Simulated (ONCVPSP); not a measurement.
# Te: generating and testing an ONCV potential

Aim: build the potential from the settings below, then test how well it stands in for the atom: other configurations, scattering, ghost states and the plane-wave cutoff that it needs.

Method: ONCVPSP 4.0.1.1 (patched build), PBE, scalar-relativistic.

### Step 1. The design

Typed settings, in words:

```
element                 : tellurium (Te, Z = 52)
type                    : optimised norm-conserving Vanderbilt (ONCV)
frozen core             : [Ar] 3d10
valence charge          : 24
reference configuration : 4s2 4p6 4d10 5s2 5p3.5 (charge +0.5)
partial waves           : 4s+5s: rc 1.30 bohr, ncon 4, nbas 8, qcut 11.9 1/bohr, 2 projectors; 4p+5p: rc 1.40 bohr, ncon 4, nbas 7, qcut 11.6 1/bohr, 2 projectors; 4d: rc 1.10 bohr, ncon 5, nbas 10, qcut 13.1 1/bohr, 2 projectors, debl 1 Ha
local potential         : polynomial inside 0.90 bohr (lpopt 5, dvloc0 2 Ha)
core correction         : Teter function, fcfact 4.5, rcfact 1.3
```

An earlier all-electron run gives the scale for the radii.

All-electron outer shells of the reference configuration (PBE, scalar-relativistic, ld1.x):

```csv
shell,level (eV),outermost node (bohr),outermost maximum (bohr)
3p,-808.27,0.13,0.29
3d,-564.41,–,0.24
4s,-168.73,0.38,0.70
4p,-118.75,0.38,0.74
4d,-45.98,0.36,0.81
5s,-19.14,0.91,1.80
5p,-9.69,1.00,2.14
```

### Step 2. Generating the potential

The input, Te.dat:

```
# ATOM AND REFERENCE CONFIGURATION
# atsym  z   nc   nv     iexc    psfile
  Te 52.00    6    5        4      upf
#
#   n    l    f
    1    0    2.00
    2    0    2.00
    2    1    6.00
    3    0    2.00
    3    1    6.00
    3    2   10.00
    4    0    2.00
    4    1    6.00
    4    2   10.00
    5    0    2.00
    5    1    3.50
#
# PSEUDOPOTENTIAL AND OPTIMIZATION
# lmax
    2
#
#   l,   rc,      ep,       ncon, nbas, qcut
    0    1.30    0.00    4    8   11.90
    1    1.40    0.00    4    7   11.60
    2    1.10    0.00    5   10   13.10
#
# LOCAL POTENTIAL
# lloc, lpopt,  rc(5),   dvloc0
    4    5    0.90    2.00
#
# VANDERBILT-KLEINMAN-BYLANDER PROJECTORs
# l, nproj, debl
    0    2    1.20
    1    2    0.40
    2    2    1.00
#
# MODEL CORE CHARGE
# icmod, fcfact, rcfact
    3    4.50    1.30
#
# LOG DERIVATIVE ANALYSIS
# epsh1, epsh2, depsh
   -8.00    5.00    0.04
#
# OUTPUT GRID
# rlmax, drl
    6.00    0.01
#
# TEST CONFIGURATIONS
# ncnf
    4
# nvcnf
#   n    l    f
    5
    4    0    2.00
    4    1    6.00
    4    2   10.00
    5    0    2.00
    5    1    4.00
#
    5
    4    0    2.00
    4    1    6.00
    4    2   10.00
    5    0    2.00
    5    1    3.00
#
    5
    4    0    2.00
    4    1    6.00
    4    2   10.00
    5    0    2.00
    5    1    2.00
#
    5
    4    0    2.00
    4    1    6.00
    4    2   10.00
    5    0    2.00
    5    1    1.00
#
```

Launch:

```bash
$ oncvpsp.x < Te.dat > Te.out
```

Output in Te.out (without the consistency checks and plot data):

```text
ONCVPSP  (Optimized Norm-Conservinng Vanderbilt PSeudopotential)
scalar-relativistic version 4.0.1.1, modified

#   n    l    f        energy (Ha)
    1    0    2.00    -1.1625164E+03
    2    0    2.00    -1.7840702E+02
    2    1    6.00    -1.6016658E+02
    3    0    2.00    -3.5631850E+01
    3    1    6.00    -2.9703229E+01
    3    2   10.00    -2.0741570E+01
    4    0    2.00    -6.2006409E+00
    4    1    6.00    -4.3639043E+00
    4    2   10.00    -1.6898047E+00
    5    0    2.00    -7.0331934E-01
    5    1    3.50    -3.5603809E-01

Reference configufation results
  iterations    25
  all-electron total energy (Ha)   -6.79433835D+03

Begin loop to  construct optimized pseudo wave functions
and semi-local pseudopoentials for all angular momenta

Calculating optimized projector #   1

 for l=   0

    Fraction of norm inside rc  0.966749
    Optimizing pswf for qcut=  11.89 a_B^-1,  ecut=  70.67 Ha
    Residual kinetic energy error=  6.20D-08 Ha

    Energy error per electron        Cutoff
         Ha          eV             Ha
         0.01000     0.27211       35.04
         0.00100     0.02721       44.28
         0.00010     0.00272       51.88
         0.00001     0.00027       57.92

Calculating optimized projector #   2

 for l=   0

    Fraction of norm inside rc  0.107213
    Optimizing pswf for qcut=  11.89 a_B^-1,  ecut=  70.67 Ha
    Residual kinetic energy error=  8.31D-08 Ha

    Energy error per electron        Cutoff
         Ha          eV             Ha
         0.01000     0.27211       32.23
         0.00100     0.02721       43.24
         0.00010     0.00272       52.16
         0.00001     0.00027       59.22

Calculating optimized projector #   1

 for l=   1

    Fraction of norm inside rc  0.962335
    Optimizing pswf for qcut=  11.60 a_B^-1,  ecut=  67.23 Ha
    Residual kinetic energy error=  8.44D-08 Ha

    Energy error per electron        Cutoff
         Ha          eV             Ha
         0.01000     0.27211       22.38
         0.00100     0.02721       27.57
         0.00010     0.00272       31.84
         0.00001     0.00027       44.22

Calculating optimized projector #   2

 for l=   1

    Fraction of norm inside rc  0.069556
    Optimizing pswf for qcut=  11.60 a_B^-1,  ecut=  67.23 Ha
    Residual kinetic energy error=  4.87D-08 Ha

    Energy error per electron        Cutoff
         Ha          eV             Ha
         0.01000     0.27211       17.77
         0.00100     0.02721       23.19
         0.00010     0.00272       36.74
         0.00001     0.00027       50.83

WARNING wellstate: negative energy specified for n= 5 l=  2
WARNING scattering state with energy  0.25000000
WARNING will be used for the first projector

   Wellstate for l =  2  n =  5
     eigenvalue =   0.2500
     asymptotic potential =   0.7500
     half-point radius =  3.9094

Calculating optimized projector #   1

 for l=   2

    Fraction of norm inside rc  0.687129
    Optimizing pswf for qcut=  13.10 a_B^-1,  ecut=  85.83 Ha
    Residual kinetic energy error=  2.30D-07 Ha

    Energy error per electron        Cutoff
         Ha          eV             Ha
         0.01000     0.27211       42.62
         0.00100     0.02721       53.95
         0.00010     0.00272       63.76
         0.00001     0.00027       71.78

Calculating optimized projector #   2

 for l=   2

    Fraction of norm inside rc  0.046878
    Optimizing pswf for qcut=  13.10 a_B^-1,  ecut=  85.83 Ha
    Residual kinetic energy error=  1.59D-07 Ha

    Energy error per electron        Cutoff
         Ha          eV             Ha
         0.01000     0.27211       32.38
         0.00100     0.02721       45.42
         0.00010     0.00272       57.27
         0.00001     0.00027       67.81

Construct Vanderbilt / Kleinmman-Bylander projectors

B matrix Hermiticity error, ll=   0
   1   2    1.2875E-03

  Orthonormal projector coefficients  2.2324E+01  2.9642E+00

B matrix Hermiticity error, ll=   1
   1   2    6.6843E-04

  Orthonormal projector coefficients  1.1406E+01  1.9329E+00

B matrix Hermiticity error, ll=   2
   1   2    2.7423E-04

  Orthonormal projector coefficients  2.8772E+00  3.0737E-01

Model core correction analysis
  based on d2Exc/dn_idn_j

d2excae - all-electron derivatives

   -3.657255D-02   -3.356376D-02   -2.641430D-02   -3.084916D-03
   -1.846357D-03
   -3.356386D-02   -3.187232D-02   -2.642015D-02   -3.522490D-03
   -1.908162D-03
   -2.641446D-02   -2.642024D-02   -2.491910D-02   -6.533833D-03
   -3.319413D-03
   -3.084859D-03   -3.522361D-03   -6.533539D-03   -2.564194D-02
   -2.145853D-02
   -1.846363D-03   -1.908133D-03   -3.319278D-03   -2.145800D-02
   -2.289517D-02

d2excps - pseudofunction derivatives with no core correction

   -4.160456D-02   -3.761455D-02   -2.853195D-02   -3.886702D-03
   -2.279835D-03
   -3.761478D-02   -3.510055D-02   -2.843473D-02   -4.214024D-03
   -2.280730D-03
   -2.853220D-02   -2.843482D-02   -2.670098D-02   -6.779543D-03
   -3.480809D-03
   -3.886602D-03   -4.213927D-03   -6.779253D-03   -2.574229D-02
   -2.151713D-02
   -2.279873D-03   -2.280716D-03   -3.480676D-03   -2.151660D-02
   -2.292798D-02

rms 2nd derivative error    1.917388E-03

rmatch, rhocmatch    0.5022   56.7216

Teter function model core charge with specified parameters

d2excps - pseudofunction derivatives with core correction

   -3.437204D-02   -3.228651D-02   -2.638399D-02   -2.935629D-03
   -1.759619D-03
   -3.228656D-02   -3.103010D-02   -2.668925D-02   -3.504416D-03
   -1.883006D-03
   -2.638408D-02   -2.668928D-02   -2.588759D-02   -6.473186D-03
   -3.302938D-03
   -2.935560D-03   -3.504285D-03   -6.472893D-03   -2.562407D-02
   -2.145163D-02
   -1.759616D-03   -1.882973D-03   -3.302804D-03   -2.145111D-02
   -2.289109D-02

rms 2nd derivative error    6.314703E-04

Pseudoatom total energy -268.805114

Diagnostic tests using Vanderbilt-Kleinman-Bylander pseudopotentials
  1 or more projectors used as specified by nproj input data

   l    rcore       rmatch      e in        delta e   norm test  slope test

   0   1.3001055   1.3395795  -6.2006409   0.0000126   1.0003230   1.0002957
   0   1.3001055   1.3395795  -0.7033193   0.0000159   1.0000712   1.0000536

   1   1.4052459   1.4479122  -4.3639043   0.0000069   1.0002741   1.0002660
   1   1.4052459   1.4479122  -0.3560381   0.0000139   1.0000662   1.0000509

   2   1.1061986   1.1397852  -1.6898047   0.0000030   1.0002169   1.0002708
   2   1.1061986   1.1397852   0.2500000   0.0000540   1.0004579   1.0004579

 Testing for bound ghosts
   n   l    E NL Schr. Eq   E Basis Diag.   E Cutoff

   1   0       -6.200628       -6.200628    156.79
   2   0       -0.703303       -0.664875    156.79

   2   1       -4.363897       -4.363895    113.90
   3   1       -0.356024       -0.288811    113.90

   3   2       -1.689802       -1.688573    453.06

 Testing for highly-localized positive-energy ghosts
       l    <radius>/rc     E Basis Diag.   E Cutoff

       0        0.623796       12.634750    156.79  WARNING - GHOST(+)

Test configuration 0

   n   l     f        eae           eps        diff
   1   0  2.0000-1162.51637775
   2   0  2.0000 -178.40701909
   2   1  6.0000 -160.16658473
   3   0  2.0000  -35.63184961
   3   1  6.0000  -29.70322902
   3   2 10.0000  -20.74156979
   4   0  2.0000   -6.20064089   -6.20062827    1.26D-05
   4   1  6.0000   -4.36390426   -4.36389733    6.93D-06
   4   2 10.0000   -1.68980471   -1.68980174    2.96D-06
   5   0  2.0000   -0.70331934   -0.70330347    1.59D-05
   5   1  3.5000   -0.35603809   -0.35602415    1.39D-05

    Total energies and differences
      AE_ref= -6.79433835D+03  AE_tst= -6.79433835D+03  dif=  0.00D+00
      PS_ref= -2.68805114D+02  PS_tst= -2.68805114D+02  dif=  1.14D-13
      PSP excitation error= -1.14D-13

Test configuration 1

   n   l     f        eae           eps        diff
   1   0  2.0000-1162.35542702
   2   0  2.0000 -178.24669001
   2   1  6.0000 -160.00617970
   3   0  2.0000  -35.47180848
   3   1  6.0000  -29.54318162
   3   2 10.0000  -20.58152409
   4   0  2.0000   -6.04114043   -6.04107409    6.63D-05
   4   1  6.0000   -4.20445660   -4.20441281    4.38D-05
   4   2 10.0000   -1.53071796   -1.53071918   -1.22D-06
   5   0  2.0000   -0.55523108   -0.55521565    1.54D-05
   5   1  4.0000   -0.21877984   -0.21876798    1.19D-05

    Total energies and differences
      AE_ref= -6.79433835D+03  AE_tst= -6.79448158D+03  dif= -1.43D-01
      PS_ref= -2.68805114D+02  PS_tst= -2.68948376D+02  dif= -1.43D-01
      PSP excitation error=  3.02D-05

Test configuration 2

   n   l     f        eae           eps        diff
   1   0  2.0000-1162.69189848
   2   0  2.0000 -178.58157394
   2   1  6.0000 -160.34125294
   3   0  2.0000  -35.80595409
   3   1  6.0000  -29.87734254
   3   2 10.0000  -20.91568308
   4   0  2.0000   -6.37386034   -6.37393558   -7.52D-05
   4   1  6.0000   -4.53702394   -4.53707684   -5.29D-05
   4   2 10.0000   -1.86233163   -1.86232314    8.49D-06
   5   0  2.0000   -0.86152193   -0.86150848    1.35D-05
   5   1  3.0000   -0.50283714   -0.50282287    1.43D-05

    Total energies and differences
      AE_ref= -6.79433835D+03  AE_tst= -6.79412405D+03  dif=  2.14D-01
      PS_ref= -2.68805114D+02  PS_tst= -2.68590766D+02  dif=  2.14D-01
      PSP excitation error= -4.86D-05

Test configuration 3

   n   l     f        eae           eps        diff
   1   0  2.0000-1163.08063762
   2   0  2.0000 -178.96723614
   2   1  6.0000 -160.72726474
   3   0  2.0000  -36.19016583
   3   1  6.0000  -30.26158127
   3   2 10.0000  -21.29992836
   4   0  2.0000   -6.75512185   -6.75549058   -3.69D-04
   4   1  6.0000   -4.91791573   -4.91816811   -2.52D-04
   4   2 10.0000   -2.24124864   -2.24122717    2.15D-05
   5   0  2.0000   -1.20225398   -1.20225855   -4.57D-06
   5   1  2.0000   -0.81967105   -0.81966550    5.55D-06

    Total energies and differences
      AE_ref= -6.79433835D+03  AE_tst= -6.79346532D+03  dif=  8.73D-01
      PS_ref= -2.68805114D+02  PS_tst= -2.67931872D+02  dif=  8.73D-01
      PSP excitation error= -2.10D-04

Test configuration 4

   n   l     f        eae           eps        diff
   1   0  2.0000-1163.51337061
   2   0  2.0000 -179.39520717
   2   1  6.0000 -161.15576470
   3   0  2.0000  -36.61586663
   3   1  6.0000  -30.68732196
   3   2 10.0000  -21.72568818
   4   0  2.0000   -7.17609758   -7.17694029   -8.43D-04
   4   1  6.0000   -5.33824560   -5.33882121   -5.76D-04
   4   2 10.0000   -2.65840698   -2.65837576    3.12D-05
   5   0  2.0000   -1.56894548   -1.56899514   -4.97D-05
   5   1  1.0000   -1.16154976   -1.16157399   -2.42D-05

    Total energies and differences
      AE_ref= -6.79433835D+03  AE_tst= -6.79247682D+03  dif=  1.86D+00
      PS_ref= -2.68805114D+02  PS_tst= -2.66943109D+02  dif=  1.86D+00
      PSP excitation error= -4.79D-04
```

It took 6.5 s on 1 thread of Neoverse-N1, shared host.

The projector energies used in the d channel were -1.690, 0.250 Ha; the program set a typed value aside.

All-electron and pseudo partial waves u(r) = r·R(r), from the program's wave files:

| r (bohr) | 4d AE | 4d PS | 4s AE | 4s PS |
| --- | --- | --- | --- | --- |
| 0.070 | -0.1962 | 0.0042 | 0.4807 | 0.0988 |
| 0.140 | -0.5215 | 0.0322 | -0.0203 | 0.2116 |
| 0.210 | -0.5840 | 0.1006 | -0.6839 | 0.3474 |
| 0.280 | -0.3903 | 0.2150 | -0.6892 | 0.5077 |
| 0.350 | -0.0702 | 0.3679 | -0.2507 | 0.6845 |
| 0.420 | 0.2700 | 0.5426 | 0.3077 | 0.8633 |
| 0.490 | 0.5689 | 0.7176 | 0.7882 | 1.0252 |
| 0.560 | 0.8019 | 0.8727 | 1.1195 | 1.1529 |
| 0.630 | 0.9636 | 0.9929 | 1.2967 | 1.2327 |
| 0.700 | 1.0609 | 1.0714 | 1.3487 | 1.2591 |
| 0.770 | 1.1052 | 1.1086 | 1.3116 | 1.2339 |
| 0.840 | 1.1085 | 1.1096 | 1.2184 | 1.1650 |
| 0.910 | 1.0825 | 1.0827 | 1.0955 | 1.0649 |
| 0.980 | 1.0362 | 1.0360 | 0.9613 | 0.9466 |
| 1.050 | 0.9772 | 0.9769 | 0.8280 | 0.8223 |
| 1.120 | 0.9109 | 0.9107 | 0.7031 | 0.7014 |
| 1.190 | 0.8415 | 0.8414 | 0.5901 | 0.5897 |
| 1.260 | 0.7719 | 0.7718 | 0.4908 | 0.4906 |
| 1.330 | 0.7040 | 0.7038 | 0.4050 | 0.4049 |
| 1.400 | 0.6391 | 0.6389 | 0.3322 | 0.3321 |
| 1.470 | 0.5780 | 0.5779 | 0.2711 | 0.2710 |
| 1.540 | 0.5211 | 0.5210 | 0.2203 | 0.2202 |
| 1.610 | 0.4686 | 0.4685 | 0.1783 | 0.1782 |
| 1.680 | 0.4205 | 0.4204 | 0.1439 | 0.1438 |
| 1.750 | 0.3767 | 0.3766 | 0.1158 | 0.1158 |
| 1.820 | 0.3369 | 0.3368 | 0.0930 | 0.0929 |

Densities times 4π (e/bohr³); a dash where the program caps the true core:

| r (bohr) | pseudo valence | true core | model core |
| --- | --- | --- | --- |
| 0.070 | 5.659 | – | 246.1 |
| 0.210 | 17.72 | – | 183.4 |
| 0.350 | 38.7 | – | 100.1 |
| 0.490 | 54.79 | 67.45 | 38.36 |
| 0.630 | 54.31 | 9.087 | 9.428 |
| 0.770 | 40.95 | 1.146 | 1.196 |
| 0.910 | 25.58 | 0.1425 | 0.03161 |
| 1.050 | 14.45 | 0.01796 | 0.004483 |
| 1.190 | 7.992 | 0.002321 | 0.001934 |
| 1.330 | 4.608 | 0.0003052 | 3.522e-05 |
| 1.470 | 2.879 | 4.131e-05 | 0.0002066 |
| 1.610 | 1.96 | 5.624e-06 | 3.745e-06 |
| 1.750 | 1.43 | 8.324e-07 | 2.504e-05 |

### Step 3. The configuration tests of the same run

Excitation and ionisation energies from 4s2 4p6 4d10 5s2 5p3.5, with the error of the potential.

```tsv
valence configuration	charge	ΔE all-electron (eV)	error AE − PS (meV)
4s2 4p6 4d10 5s2 5p4	0	-3.898	+0.8
4s2 4p6 4d10 5s2 5p3	+1	5.831	-1.3
4s2 4p6 4d10 5s2 5p2	+2	23.756	-5.7
4s2 4p6 4d10 5s2 5p1	+3	50.655	-13
```

### Step 4. Scattering by logarithmic derivatives

Taken from the files of the generation run. The phase is arctan(r·R′/R) of the radial function R, unwrapped, with energies in Ha. A pole is an energy at which the radial function vanishes at the test radius. The pseudo phase is shifted by a multiple of π to meet the all-electron one at the reference energy. Levels narrower than the energy grid can be missing from the poles. The last column is the largest difference on the grid between −0.5 and +0.5 Ha.

| channel | radius (bohr) | reference (Ha) | poles AE | poles PS | window around the reference with phases within 0.05 rad (Ha) | largest difference near zero (rad) |
| --- | --- | --- | --- | --- | --- | --- |
| s | 1.32 | -0.70 | -5.66 | -5.66 | the whole range | 0.000 |
| p | 1.42 | -0.36 | -3.90 | -3.90 | the whole range | 0.000 |
| d | 1.12 | -1.69 | 1.18 | 1.18 | the whole range | 0.000 |

Phases (rad) along the scan:

| E (Ha) | s AE | s PS | p AE | p PS |
| --- | --- | --- | --- | --- |
| -7.96 | 1.062 | 1.062 | 1.287 | 1.286 |
| -7.24 | 0.629 | 0.629 | 1.247 | 1.247 |
| -6.52 | -1.042 | -1.042 | 1.181 | 1.181 |
| -5.80 | -1.533 | -1.533 | 1.029 | 1.029 |
| -5.08 | -1.674 | -1.674 | 0.281 | 0.281 |
| -4.36 | -1.755 | -1.755 | -1.349 | -1.349 |
| -3.64 | -1.821 | -1.821 | -1.637 | -1.637 |
| -2.92 | -1.890 | -1.890 | -1.752 | -1.752 |
| -2.20 | -1.974 | -1.974 | -1.840 | -1.840 |
| -1.48 | -2.094 | -2.094 | -1.936 | -1.936 |
| -0.76 | -2.285 | -2.285 | -2.070 | -2.070 |
| -0.04 | -2.628 | -2.628 | -2.299 | -2.299 |
| 0.68 | -3.193 | -3.194 | -2.753 | -2.753 |
| 1.40 | -3.764 | -3.765 | -3.476 | -3.477 |
| 2.12 | -4.111 | -4.112 | -4.013 | -4.014 |
| 2.84 | -4.303 | -4.304 | -4.279 | -4.280 |
| 3.56 | -4.418 | -4.419 | -4.421 | -4.422 |
| 4.28 | -4.494 | -4.496 | -4.508 | -4.510 |
| 5.00 | -4.548 | -4.550 | -4.568 | -4.569 |

### Step 5. Convergence and ghost test

Read off the output, the cutoffs (Ha) at which the residual kinetic energy of the hardest occupied pseudo-wave falls to 1 and 0.1 mHa per electron: 54 Ha and 64 Ha.

The program's own ghost test: no bound ghost flagged; GHOST(+) flagged for s at 343.8 eV.

Cutoff (Ha) at which the first wave of each channel reaches a given error (Ha per electron):

| error | s | p | d |
| --- | --- | --- | --- |
| 1.0e-02 | 35.0 | 22.4 | 42.6 |
| 3.2e-03 | 39.9 | 25.1 | 48.5 |
| 1.0e-03 | 44.3 | 27.6 | 54.0 |
| 3.2e-04 | 48.1 | 29.6 | 59.0 |
| 1.0e-04 | 51.9 | 31.8 | 63.8 |
| 3.2e-05 | 55.0 | 34.6 | 67.8 |
| 1.0e-05 | 57.9 | 44.2 | 71.8 |

### Step 6. Results

| quantity | value |
| --- | --- |
| cutoffs for 1 and 0.1 mHa per electron, occupied waves | 54 Ha and 64 Ha |
| bound ghosts | none found |
| GHOST(+) flags | s at 344 eV |
| largest test error (AE − PS) | -13 meV, for 4s2 4p6 4d10 5s2 5p1 |
| largest phase difference near zero energy, channels read | 0.000 rad |
| rms error of d²Exc/dn², without and with the model core | 1.92 and 0.63 mHa |
| projector energies reset by the program | d: -1.690, 0.250 Ha |

What this shows: By total energies transferability is good: the largest error is 13 meV on 50.7 eV, for 4s2 4p6 4d10 5s2 5p1. By its cutoff, 54 Ha for the looser tolerance, it is hard. At the looser tolerance the 4d wave is the slowest; 4s needs 44 Ha. It is free of bound ghosts as far as tested. Near zero energy the phases of the channels with partial waves agree within 0.001 rad. The program also flags highly localised states, GHOST(+) (s). All of this concerns the isolated atom, not yet a solid.
